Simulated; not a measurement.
# AlH₅O₂S: a reaction over two bond lengths

A grid of calculations on the system AlH₃O₂S + H₂, to see where the energy is lowest and how it rises around there.

The runs use an electronic-structure code; RKS B3LYP-D4/def2-SVP.

## 1. Reference run: AlH₅O₂S, relaxed

input.yaml reads:

```yaml
crystal:
  periodic: [false, false, false]
  atoms:
    - { symbol: Al, position_ang: [-0.438609, -0.219956, -0.003893] }
    - { symbol: S, position_ang: [1.54299, 1.336675, -0.77843] }
    - { symbol: O, position_ang: [0.038757, -1.860502, 0.031206] }
    - { symbol: O, position_ang: [-2.032488, 0.350312, -0.24254] }
    - { symbol: H, position_ang: [0.927089, 0.92024, 0.858131] }
    - { symbol: H, position_ang: [0.422848, 0.567919, 1.623048] }
    - { symbol: H, position_ang: [2.372848, 0.254821, -0.724927] }
    - { symbol: H, position_ang: [-0.592016, -2.573639, -0.155506] }
    - { symbol: H, position_ang: [-2.24142, 1.22413, -0.607091] }
basis:
  gaussian: { orbitals: def2-SVP }
hamiltonian:
  xc: { name: B3LYP }
  dispersion: d4
output:
  forces: true
relax:
  f_tol: 0.02
  max_steps: 120
  constraints:
    - { distance: [0, 5] }
    - { distance: [1, 4] }
    - { distance: [0, 1] }
    - { distance: [4, 5] }
  escape_saddle: false
```

Run with:

```sh
dft run input.yaml --threads 1 --pin off --max-ram 2560MiB --backend cpu --events-out ev --progress --plain --runs-dir out
```

The log of the run, cut to the lines that bear on the results:

```text
Warning: RAYON_NUM_THREADS=1 ignored (pool sized by the plan → 1); use --threads N
[...]
Functional definition: B3LYP
[...]
890 factors; integrals over basis functions are off by at most 3.3e-4 eV
[...]
mean field -21602.35705784 eV, -793.8719792720 hartree, gradient 4.0e-5 eV, S^2 0.000000; 0 other end points of the search recorded, 0 dependent functions left out
[...]
reference -21602.35730551 eV, -793.8719883736 hartree; 25, 25 occupied and 64, 64 virtual orbitals, 890 factors
relax step   1: F+E_penalty+E_count = -21602.63711563 eV  Δ(F+E_penalty+E_count) = +0.000e0 eV  max|allowed force component| = 4.110e-1 eV/Å  Δτ_max = 0.0000 Å  (24 SCF iters, accepted)
[...]
relax step   4: F+E_penalty+E_count = -21602.64901369 eV  Δ(F+E_penalty+E_count) = -1.015e-3 eV  max|allowed force component| = 2.453e-1 eV/Å  Δτ_max = 0.0780 Å  (27 SCF iters, accepted)
[...]
relax step   7: F+E_penalty+E_count = -21602.65165023 eV  Δ(F+E_penalty+E_count) = -2.811e-5 eV  max|allowed force component| = 2.808e-2 eV/Å  Δτ_max = 0.0685 Å  (28 SCF iters, accepted)
[...]
relax step  10: F+E_penalty+E_count = -21602.65202149 eV  Δ(F+E_penalty+E_count) = -3.601e-5 eV  max|allowed force component| = 3.755e-3 eV/Å  Δτ_max = 0.0041 Å  (22 SCF iters, accepted)
[...]
relax step  11: F+E_penalty+E_count = -21602.65189303 eV  Δ(F+E_penalty+E_count) = +1.285e-4 eV  max|allowed force component| = 3.568e-2 eV/Å  Δτ_max = 0.0218 Å  (26 SCF iters, rejected (line search))
[...]
  distance Al 0 - H 5 held at 2.002447 Å   reaction = +6.1950e-1 eV/Å
  distance S 1 - H 4 held at 1.797522 Å   reaction = -7.3357e-1 eV/Å
  distance Al 0 - S 1 held at 2.636236 Å   reaction = +1.6979e0 eV/Å
  distance H 4 - H 5 held at 0.981574 Å   reaction = +3.9567e-1 eV/Å
890 factors; integrals over basis functions are off by at most 3.2e-4 eV
[...]
mean field -21602.37100453 eV, -793.8724918036 hartree, gradient 1.7e-5 eV, S^2 0.000000; 1 other end points of the search recorded, 0 dependent functions left out
[...]
reference -21602.37125221 eV, -793.8725009055 hartree; 25, 25 occupied and 64, 64 virtual orbitals, 890 factors
Total energy: -21602.65228047 eV, -793.8828285038 hartree
Atom 0 at    -0.435298    -0.221794    -0.026354 Å, force     1.546333     1.241306     0.022623 eV/Å
Atom 1 at     1.567648     1.319135    -0.777012 Å, force    -1.023321    -0.829765    -0.180391 eV/Å
Atom 2 at     0.020211    -1.850627     0.009303 Å, force     0.001041     0.004282     0.000659 eV/Å
Atom 3 at    -2.005009     0.357259    -0.271666 Å, force    -0.000861    -0.000372    -0.000436 eV/Å
Atom 4 at     0.912935     0.921552     0.849138 Å, force    -0.473792    -0.302297     0.970391 eV/Å
Atom 5 at     0.395099     0.580069     1.609876 Å, force    -0.048763    -0.109407    -0.813083 eV/Å
Atom 6 at     2.403669     0.253886    -0.719666 Å, force     0.000128     0.000601     0.000375 eV/Å
Atom 7 at    -0.573639    -2.593684    -0.129041 Å, force    -0.001470    -0.004200    -0.000350 eV/Å
Atom 8 at    -2.285618     1.234205    -0.544579 Å, force     0.000707    -0.000149     0.000212 eV/Å
Dipole moment:    -0.291175    -0.115349     0.008678 e Å
```

Run time: 45 s. Hardware: 1 thread of Arm Neoverse V1, shared host; peak memory 0.18 GiB.

Step by step: (the energy doesn't fall at every step)

| step | energy from step 1 (eV) | largest force component (eV/Å) |
| --- | --- | --- |
| 1 | 0.0000 | 0.4110 |
| 2 | -0.0080 | 0.2347 |
| 3 | -0.0109 | 0.0885 |
| 4 | -0.0119 | 0.2453 |
| 5 | -0.0031 | 0.5090 |
| 6 | -0.0145 | 0.0263 |
| 7 | -0.0145 | 0.0281 |
| 8 | -0.0146 | 0.0796 |
| 9 | -0.0149 | 0.0380 |
| 10 | -0.0149 | 0.0038 |
| 11 | -0.0148 | 0.0357 |
| 12 | -0.0149 | 0.0043 |

Close pairs (by a distance rule), those that changed most:

| bond | before (Å) | after (Å) | change (Å) |
| --- | --- | --- | --- |
| Al1–O4 | 1.710 | 1.691 | -0.019 |
| Al1–O3 | 1.709 | 1.692 | -0.017 |
| O4–H9 | 0.970 | 0.960 | -0.009 |
| S2–H7 | 1.365 | 1.355 | -0.009 |
| O3–H8 | 0.970 | 0.961 | -0.009 |
| Al1–H5 | 1.977 | 1.973 | -0.004 |
| Al1–S2 | 2.636 | 2.636 | +0.000 |

## 2. Setting up the map

The axes are (1) distance Al1–H6 (bond that forms): 10 values from 1.368 to 2.868 Å; (2) distance Al1–S2 (bond that breaks): 10 values from 2.034 to 3.834 Å.

Relaxed at each point: all other coordinates. Energies count from a guessed transition structure relaxed with its forming and breaking bonds held. Points are written as (first, second).

Below, 3 of the grid's runs; all are launched alike.

## 3. Point (1.464 Å, 2.490 Å)

input.yaml reads:

```yaml
crystal:
  periodic: [false, false, false]
  atoms:
    - { symbol: Al, position_ang: [-0.516552, -0.029643, 0.43936] }
    - { symbol: S, position_ang: [1.414622, 1.127199, -0.624776] }
    - { symbol: O, position_ang: [0.226699, -1.563368, 0.11857] }
    - { symbol: O, position_ang: [-1.903766, 0.259687, -0.531088] }
    - { symbol: H, position_ang: [2.217187, 1.193987, 0.475123] }
    - { symbol: H, position_ang: [-0.436671, 0.481267, 1.80899] }
    - { symbol: H, position_ang: [1.741532, -0.170371, -0.861562] }
    - { symbol: H, position_ang: [-0.183579, -2.24913, -0.417359] }
    - { symbol: H, position_ang: [-2.55947, 0.950367, -0.407262] }
basis:
  gaussian: { orbitals: def2-SVP }
hamiltonian:
  xc: { name: B3LYP }
  dispersion: d4
output:
  forces: true
relax:
  f_tol: 0.02
  max_steps: 50
  escape_saddle: false
  constraints: [{ distance: [0, 5] }, { distance: [0, 1] }]
scf:
  lower_state_search: "off"
```

Run with:

```sh
dft run input.yaml --threads 1 --pin off --max-ram 2560MiB --backend cpu --events-out ev --progress --plain --runs-dir out
```

The log of the run:

```text
Warning: RAYON_NUM_THREADS=1 ignored (pool sized by the plan → 1); use --threads N
The last accepted step is kept in <dir> (removed where the run ends without a failure and the disk answers)
Engine: dft, aarch64-unknown-linux-gnu
[... 1 set-up line as earlier in the session ...]
  parameter a0 = 0.2
  parameter ax = 0.72
  parameter ac = 0.81
  exchange = (1 - a0 - ax)*slater_x + ax*b88_x + a0*exact_x
  correlation = (1 - ac)*vwn_rpa_c + ac*lyp_c
these checks for a lower state are left out or cut short: stability, starts, cluster_reference, orbital_swaps, neighbouring_geometries, increment
888 factors; integrals over basis functions are off by at most 4.7e-4 eV
mean field evaluation 1: about -21592.7228 eV, gradient 7.6e1 eV
mean field evaluation 2: about -21548.6276 eV, gradient 1.6e2 eV
mean field evaluation 4: about -21602.9917 eV, gradient 5.6e0 eV
mean field evaluation 8: about -21603.0687 eV, gradient 1.3e-1 eV
mean field evaluation 16: about -21603.0688 eV, gradient 8.0e-6 eV
mean field -21603.06875713 eV, -793.8981337385 hartree, gradient 8.0e-6 eV, S^2 0.000000; 0 other end points of the search recorded, 0 dependent functions left out
the calculation of the forces begins
reference -21603.06900656 eV, -793.8981429048 hartree; 25, 25 occupied and 64, 64 virtual orbitals, 888 factors
relax step   1: F+E_penalty+E_count = -21603.34849932 eV  Δ(F+E_penalty+E_count) = +0.000e0 eV  max|allowed force component| = 2.016e-1 eV/Å  Δτ_max = 0.0000 Å  (14 SCF iters, accepted)
  distance Al 0 - H 5 held at 1.464000 Å   reaction = -1.9379e0 eV/Å
  distance Al 0 - S 1 held at 2.490000 Å   reaction = -7.5766e-1 eV/Å
these checks for a lower state are left out or cut short: stability, starts, cluster_reference, orbital_swaps, neighbouring_geometries, increment
888 factors; integrals over basis functions are off by at most 4.5e-4 eV
mean field -21603.05605658 eV, -793.8976670020 hartree, gradient 1.5e-6 eV, S^2 0.000000; 0 other end points of the search recorded, 0 dependent functions left out
the calculation of the forces begins
reference -21603.05630302 eV, -793.8976760586 hartree; 25, 25 occupied and 64, 64 virtual orbitals, 888 factors
relax step   2: F+E_penalty+E_count = -21603.34165124 eV  Δ(F+E_penalty+E_count) = +6.848e-3 eV  max|allowed force component| = 2.501e-1 eV/Å  Δτ_max = 0.1460 Å  (18 SCF iters, rejected (line search))
  distance Al 0 - H 5 held at 1.464000 Å   reaction = -2.1785e0 eV/Å
  distance Al 0 - S 1 held at 2.490000 Å   reaction = -4.8662e-1 eV/Å
these checks for a lower state are left out or cut short: stability, starts, cluster_reference, orbital_swaps, neighbouring_geometries, increment
888 factors; integrals over basis functions are off by at most 4.6e-4 eV
mean field -21603.08370677 eV, -793.8986831278 hartree, gradient 2.5e-6 eV, S^2 0.000000; 0 other end points of the search recorded, 0 dependent functions left out
the calculation of the forces begins
reference -21603.08395446 eV, -793.8986922303 hartree; 25, 25 occupied and 64, 64 virtual orbitals, 888 factors
relax step   3: F+E_penalty+E_count = -21603.36615183 eV  Δ(F+E_penalty+E_count) = -1.765e-2 eV  max|allowed force component| = 1.413e-1 eV/Å  Δτ_max = 0.0644 Å  (17 SCF iters, accepted)
  distance Al 0 - H 5 held at 1.464000 Å   reaction = -2.0514e0 eV/Å
  distance Al 0 - S 1 held at 2.490000 Å   reaction = -6.0616e-1 eV/Å
these checks for a lower state are left out or cut short: stability, starts, cluster_reference, orbital_swaps, neighbouring_geometries, increment
888 factors; integrals over basis functions are off by at most 4.6e-4 eV
mean field evaluation 32: about -21603.0877 eV, gradient 9.1e-2 eV
mean field -21603.08855102 eV, -793.8988611506 hartree, gradient 1.1e-6 eV, S^2 0.000000; 0 other end points of the search recorded, 0 dependent functions left out
the calculation of the forces begins
reference -21603.08879955 eV, -793.8988702838 hartree; 25, 25 occupied and 64, 64 virtual orbitals, 888 factors
relax step   4: F+E_penalty+E_count = -21603.37079806 eV  Δ(F+E_penalty+E_count) = -4.646e-3 eV  max|allowed force component| = 1.780e-1 eV/Å  Δτ_max = 0.0951 Å  (19 SCF iters, accepted)
  distance Al 0 - H 5 held at 1.464000 Å   reaction = -2.0240e0 eV/Å
  distance Al 0 - S 1 held at 2.490000 Å   reaction = -5.1347e-1 eV/Å
these checks for a lower state are left out or cut short: stability, starts, cluster_reference, orbital_swaps, neighbouring_geometries, increment
888 factors; integrals over basis functions are off by at most 4.7e-4 eV
mean field -21603.09136465 eV, -793.8989645496 hartree, gradient 1.7e-6 eV, S^2 0.000000; 0 other end points of the search recorded, 0 dependent functions left out
the calculation of the forces begins
reference -21603.09161359 eV, -793.8989736980 hartree; 25, 25 occupied and 64, 64 virtual orbitals, 888 factors
relax step   5: F+E_penalty+E_count = -21603.37326445 eV  Δ(F+E_penalty+E_count) = -2.466e-3 eV  max|allowed force component| = 6.852e-2 eV/Å  Δτ_max = 0.0398 Å  (17 SCF iters, accepted)
  distance Al 0 - H 5 held at 1.464000 Å   reaction = -2.0625e0 eV/Å
  distance Al 0 - S 1 held at 2.490000 Å   reaction = -5.2787e-1 eV/Å
these checks for a lower state are left out or cut short: stability, starts, cluster_reference, orbital_swaps, neighbouring_geometries, increment
888 factors; integrals over basis functions are off by at most 4.7e-4 eV
mean field -21603.09183942 eV, -793.8989819971 hartree, gradient 1.2e-6 eV, S^2 0.000000; 0 other end points of the search recorded, 0 dependent functions left out
the calculation of the forces begins
reference -21603.09208862 eV, -793.8989911549 hartree; 25, 25 occupied and 64, 64 virtual orbitals, 888 factors
relax step   6: F+E_penalty+E_count = -21603.37373831 eV  Δ(F+E_penalty+E_count) = -4.739e-4 eV  max|allowed force component| = 2.764e-2 eV/Å  Δτ_max = 0.0380 Å  (17 SCF iters, accepted)
  distance Al 0 - H 5 held at 1.464000 Å   reaction = -2.0456e0 eV/Å
  distance Al 0 - S 1 held at 2.490000 Å   reaction = -5.1347e-1 eV/Å
these checks for a lower state are left out or cut short: stability, starts, cluster_reference, orbital_swaps, neighbouring_geometries, increment
888 factors; integrals over basis functions are off by at most 4.7e-4 eV
mean field -21603.09206860 eV, -793.8989904193 hartree, gradient 2.2e-6 eV, S^2 0.000000; 0 other end points of the search recorded, 0 dependent functions left out
the calculation of the forces begins
reference -21603.09231768 eV, -793.8989995728 hartree; 25, 25 occupied and 64, 64 virtual orbitals, 888 factors
relax step   7: F+E_penalty+E_count = -21603.37402342 eV  Δ(F+E_penalty+E_count) = -2.851e-4 eV  max|allowed force component| = 2.935e-2 eV/Å  Δτ_max = 0.0155 Å  (17 SCF iters, accepted)
  distance Al 0 - H 5 held at 1.464000 Å   reaction = -2.0449e0 eV/Å
  distance Al 0 - S 1 held at 2.490000 Å   reaction = -5.1516e-1 eV/Å
these checks for a lower state are left out or cut short: stability, starts, cluster_reference, orbital_swaps, neighbouring_geometries, increment
888 factors; integrals over basis functions are off by at most 4.7e-4 eV
mean field evaluation 64: about -21603.0922 eV, gradient 2.2e-6 eV
mean field -21603.09216561 eV, -793.8989939845 hartree, gradient 2.2e-6 eV, S^2 0.000000; 0 other end points of the search recorded, 0 dependent functions left out
the calculation of the forces begins
reference -21603.09241455 eV, -793.8990031327 hartree; 25, 25 occupied and 64, 64 virtual orbitals, 888 factors
relax step   8: F+E_penalty+E_count = -21603.37428290 eV  Δ(F+E_penalty+E_count) = -2.595e-4 eV  max|allowed force component| = 1.167e-2 eV/Å  Δτ_max = 0.0196 Å  (17 SCF iters, accepted)
  distance Al 0 - H 5 held at 1.464000 Å   reaction = -2.0524e0 eV/Å
  distance Al 0 - S 1 held at 2.490000 Å   reaction = -5.1212e-1 eV/Å
these checks for a lower state are left out or cut short: stability, starts, cluster_reference, orbital_swaps, neighbouring_geometries, increment
888 factors; integrals over basis functions are off by at most 4.8e-4 eV
mean field -21603.09217512 eV, -793.8989943337 hartree, gradient 2.0e-6 eV, S^2 0.000000; 0 other end points of the search recorded, 0 dependent functions left out
the calculation of the forces begins
reference -21603.09242381 eV, -793.8990034731 hartree; 25, 25 occupied and 64, 64 virtual orbitals, 888 factors
relax step   9: F+E_penalty+E_count = -21603.37430832 eV  Δ(F+E_penalty+E_count) = -2.541e-5 eV  max|allowed force component| = 2.533e-2 eV/Å  Δτ_max = 0.0229 Å  (17 SCF iters, accepted)
  distance Al 0 - H 5 held at 1.464000 Å   reaction = -2.0522e0 eV/Å
  distance Al 0 - S 1 held at 2.490000 Å   reaction = -5.1040e-1 eV/Å
these checks for a lower state are left out or cut short: stability, starts, cluster_reference, orbital_swaps, neighbouring_geometries, increment
888 factors; integrals over basis functions are off by at most 4.7e-4 eV
mean field -21603.09220329 eV, -793.8989953690 hartree, gradient 2.0e-6 eV, S^2 0.000000; 0 other end points of the search recorded, 0 dependent functions left out
the calculation of the forces begins
reference -21603.09245201 eV, -793.8990045094 hartree; 25, 25 occupied and 64, 64 virtual orbitals, 888 factors
relax step  10: F+E_penalty+E_count = -21603.37443746 eV  Δ(F+E_penalty+E_count) = -1.291e-4 eV  max|allowed force component| = 7.371e-3 eV/Å  Δτ_max = 0.0061 Å  (17 SCF iters, accepted)
  distance Al 0 - H 5 held at 1.464000 Å   reaction = -2.0579e0 eV/Å
  distance Al 0 - S 1 held at 2.490000 Å   reaction = -5.0788e-1 eV/Å
Total energy: -21603.37468618 eV, -793.9093764239 hartree
Atom 0 at    -0.518402    -0.040440     0.442815 Å, force    -0.472478    -0.951563    -1.722641 eV/Å
Atom 1 at     1.397189     1.169389    -0.590106 Å, force     0.391802     0.243704    -0.211319 eV/Å
Atom 2 at     0.295612    -1.528530     0.038920 Å, force     0.000382    -0.001961    -0.001602 eV/Å
Atom 3 at    -1.847207     0.311041    -0.596639 Å, force     0.007371    -0.003853     0.006441 eV/Å
Atom 4 at     2.193650     1.094163     0.502806 Å, force     0.001731     0.002699     0.001142 eV/Å
Atom 5 at    -0.464383     0.464878     1.815780 Å, force     0.073023     0.709723     1.928574 eV/Å
Atom 6 at     1.671868    -0.111924    -0.958265 Å, force     0.000547     0.001331    -0.001118 eV/Å
Atom 7 at    -0.188843    -2.305699    -0.255431 Å, force    -0.000291    -0.002399    -0.000027 eV/Å
Atom 8 at    -2.539482     0.947118    -0.399882 Å, force    -0.002087     0.002319     0.000551 eV/Å
Dipole moment:     0.316237     0.213847    -0.050439 e Å
Checks for a lower state left out: stability, starts, cluster_reference, orbital_swaps, neighbouring_geometries, increment
```

Wall time 27 s (1 thread of Arm Neoverse V1, shared host); peak memory 0.15 GiB.

Along the way: (the energy doesn't fall at every step)

| step | energy from step 1 (eV) | largest force component (eV/Å) |
| --- | --- | --- |
| 1 | 0.0000 | 0.2016 |
| 2 | 0.0068 | 0.2501 |
| 3 | -0.0177 | 0.1413 |
| 4 | -0.0223 | 0.1780 |
| 5 | -0.0248 | 0.0685 |
| 6 | -0.0252 | 0.0276 |
| 7 | -0.0255 | 0.0294 |
| 8 | -0.0258 | 0.0117 |
| 9 | -0.0258 | 0.0253 |
| 10 | -0.0259 | 0.0074 |

Distances of close pairs at the start and the end, largest changes first:

| bond | before (Å) | after (Å) | change (Å) |
| --- | --- | --- | --- |
| Al1–O3 | 1.734 | 1.744 | +0.009 |
| S2–H5 | 1.363 | 1.354 | -0.009 |
| Al1–O4 | 1.718 | 1.723 | +0.006 |
| S2–H7 | 1.359 | 1.361 | +0.002 |
| O3–H8 | 0.962 | 0.962 | -0.000 |
| O4–H9 | 0.960 | 0.960 | +0.000 |
| Al1–S2 | 2.490 | 2.490 | +0.000 |
| Al1–H6 | 1.464 | 1.464 | +0.000 |

Energy on the map's scale: −17 kcal/mol.

[end of part 1 of 2]
